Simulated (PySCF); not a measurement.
**UCCSD(T)/def2-TZVPP (core potential) run of CaI (SMILES [Ca][I])**

What is the vertical ionisation energy of CaI at UCCSD(T)/def2-TZVPP (core potential)? Input form: a Python script.

Program for the calculation: PySCF 2.14.0.

2 further runs of the same task are left out: 2 set aside as unsound or not needed.

## (1) The structure to begin with

CaI: 2 atoms, total charge 0, spin state doublet. SMILES: `[Ca][I]`. The shape is that of a PBE0-D4/def2-TZVP optimisation.

Bond lengths: Ca1–I2 2.825 Å.

## (2) A single-point energy at UCCSD(T)/def2-TZVPP (core potential)

File calc.py:

```python
from pyscf import gto, scf, cc

mol = gto.M(
    atom='''
Ca     0.000000     0.000000     0.096716
I      0.000000     0.000000     5.434890
''',
    max_memory=1860,
    ecp={'I': 'def2-svp'},
    spin=1,
    verbose=3,
    unit='bohr',
    basis='def2-tzvpp',
    charge=0,
)

mf = scf.UHF(mol)
mf.conv_tol = 1e-10
mf.kernel()
if not mf.converged:
    mf = mf.newton().run(mf.mo_coeff, mf.mo_occ)

mycc = cc.CCSD(mf, frozen=9)
mycc.kernel()
e_t = mycc.ccsd_t()
energy = mycc.e_tot + e_t
print(f'total energy: {energy:.8f} hartree')
```

Started as:

```bash
$ OMP_NUM_THREADS=1 python calc.py
```

What it wrote:

```text
converged SCF energy = -973.504382252206  <S^2> = 0.75064315  2S+1 = 2.000643
E(UCCSD) = -974.1739941718945  E_corr = -0.6696119196885577
UCCSD(T) correction = -0.0132693546086496
total energy: -974.18726353 hartree
```

Run time: 4.4 min. Hardware: 1 thread of Arm Neoverse V1, shared host; peak memory 1.5 GiB.

## (3) The singlet cation at the same level

File calc.py:

```python
from pyscf import gto, scf, cc

molecule = gto.M(
    atom='Ca -0.000000 -0.000000 0.051180; I 0.000000 0.000000 2.876020',
    basis='def2-tzvpp',
    max_memory=1860,
    verbose=3,
    ecp={'I': 'def2-svp'},
    charge=1,
)

mf = scf.RHF(molecule)
mf.conv_tol = 1e-10
mf.kernel()
if not mf.converged:
    mf = mf.newton().run(mf.mo_coeff, mf.mo_occ)

mycc = cc.CCSD(mf, frozen=9)
mycc.kernel()
e_t = mycc.ccsd_t()
etot = mycc.e_tot + e_t
print('E(%s) = %.9f' % ('CCSD(T)', etot))
```

Started as:

```bash
$ OMP_NUM_THREADS=1 python calc.py
```

What it wrote:

```text
converged SCF energy = -973.290372398034
E(CCSD) = -973.9506122119816  E_corr = -0.6602398139474669
CCSD(T) correction = -0.0135028554737347
E(CCSD(T)) = -973.964115067
```

Run time: 37 s. Hardware: 1 thread of Arm Neoverse V1, shared host; peak memory 0.41 GiB.

## (4) What came out

Level: UCCSD(T)/def2-TZVPP (core potential), 9 core orbitals frozen.

| quantity | value |
| --- | --- |
| doublet CaI: total energy | -974.18726 Eh |
| doublet CaI: dipole moment (Hartree–Fock density) | 4.17 D |
| doublet CaI: HOMO energy (Hartree–Fock orbitals) (highest over α and β) | -6.09 eV |
| doublet CaI: LUMO energy (Hartree–Fock orbitals) (lowest over α and β) | -0.09 eV |
| doublet CaI: correlation energy (9 core orbitals frozen) | -682.9 mEh |
| doublet CaI: (T) correction | -13.27 mEh |
| doublet CaI: ⟨S²⟩ of the reference determinant | 0.751 |
| doublet CaI: T1 diagnostic | 0.012 |
| singlet cation: total energy | -973.96412 Eh |
| singlet cation: HOMO energy (Hartree–Fock orbitals) | -13.28 eV |
| singlet cation: LUMO energy (Hartree–Fock orbitals) | -5.55 eV |
| singlet cation: HOMO–LUMO gap (Hartree–Fock orbitals) | 7.72 eV |
| singlet cation: correlation energy (9 core orbitals frozen) | -673.7 mEh |
| singlet cation: (T) correction | -13.50 mEh |
| singlet cation: T1 diagnostic | 0.009 |
| vertical ionisation energy (to the singlet cation) | 6.072 eV |

What this shows: Removing an electron at fixed nuclei costs 6.07 eV (586 kJ/mol). Only the singlet of the ionised species was computed; a triplet could lie lower. The triples (doublet CaI) make up 1.9 % of the correlation energy. The triples (singlet cation) make up 2.0 % of the correlation energy.
